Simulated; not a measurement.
I need a single point from an input written key by key of CH5BFNOSi, SMILES NC1OB[SiH]1F. Use the DFT code, driven from Python. Level of theory: PBE, def2-SVP basis, multiplicity 1.

`ch5bfnosi.yaml`
```yaml
crystal:
  periodic: [false, false, false]
  atoms:
    - { symbol: "N", position_ang: [-1.145, 0.7151, -0.9671] }
    - { symbol: C, position_ang: [-0.5865, -0.2666, -0.1401] }
    - { symbol: O, position_ang: [0.1924, -1.1061, -0.9195] }
    - { symbol: B, position_ang: [1.6185, -0.9656, -0.2107] }
    - { symbol: Si, position_ang: [0.7335, 0.4123, 0.8705] }
    - { symbol: F, position_ang: [1.2094, 1.9799, 0.4064] }
    - { symbol: H, position_ang: [-1.779, 1.3526, -0.3662] }
    - { symbol: H, position_ang: [-1.7897, 0.2943, -1.6617] }
    - { symbol: H, position_ang: [-1.3337, -0.8247, 0.4815] }
    - { symbol: H, position_ang: [2.3202, -1.791, 0.1776] }
    - { symbol: H, position_ang: [0.6252, 0.143, 2.35] }
basis:
  gaussian: { orbitals: def2-SVP }
hamiltonian:
  xc: pbe
output:
  forces: true
```

`deck.py`:
```python
'''Run CH5BFNOSi from an input written out key by key.'''

import dft as az
import numpy as np

session = az.Session.from_deck('ch5bfnosi.yaml')
summary = session.plan(threads=1).execute().report

print(f'E = {summary["free_energy_ev"]:.6f} eV = {summary["free_energy_ev"] / 27.211386246:.7f} Ha')
print('converged:', summary['converged'], ' doubts:', summary['published_state_doubts'] or 'none')
symbols = ['N', 'C', 'O', 'B', 'Si', 'F', 'H', 'H', 'H', 'H', 'H']
state = summary['mean_field']['state']
print(f'mean field: {state["energy"]["hartree"]:.7f} Ha, <S^2> = {abs(state["spin_squared"]):.4f}, stability: {state.get("stability", {}).get("kind")}')

forces = np.array(summary['forces_ev_ang'])
print('largest force', round(float(np.linalg.norm(forces, axis=1).max()), 4), 'eV/A, rms', round(float(np.sqrt((forces ** 2).mean())), 4))
charges = summary['charge_distribution']
dipole = np.array(charges['dipole_moment_e_ang']) * 4.803205
print('dipole (D): {:.3f} {:.3f} {:.3f}, length {:.3f}'.format(*dipole, np.linalg.norm(dipole)))
print('atom  Mulliken   Lowdin')
for symbol, m, l in zip(symbols, charges['mulliken_charges_e'], charges['lowdin_charges_e']):
    print(f'{symbol:4s} {m:9.3f} {l:8.3f}')
```

Running `python deck.py` prints:
```text
E = -15903.734869 eV = -584.4514765 Ha
converged: True  doubts: none
mean field: -584.4514765 Ha, <S^2> = 0.0000, stability: minimum
largest force 5.0146 eV/A, rms 1.6605
dipole (D): -1.775 -0.897 1.088, length 2.267
atom  Mulliken   Lowdin
N       -0.171    0.099
C        0.000   -0.227
O       -0.254    0.161
B        0.072   -0.139
Si       0.504    0.232
F       -0.318   -0.054
H        0.111    0.042
H        0.100    0.002
H        0.028   -0.010
H        0.000   -0.036
H       -0.072   -0.070
```

What to keep in mind:
- Total energies depend on the basis set; only differences at equal settings carry meaning.
- The geometry is a force-field or estimated start, not a minimum of this method, and the basis set is short of its limit.
- The Löwdin charges here are taken after orthogonalising the functions within each atom; they differ from plain Löwdin charges, and their signs can be unphysical.
- Finished in 4.3 s on 1 thread of Arm Neoverse V1, on a shared host, peak memory 0.2 GiB.
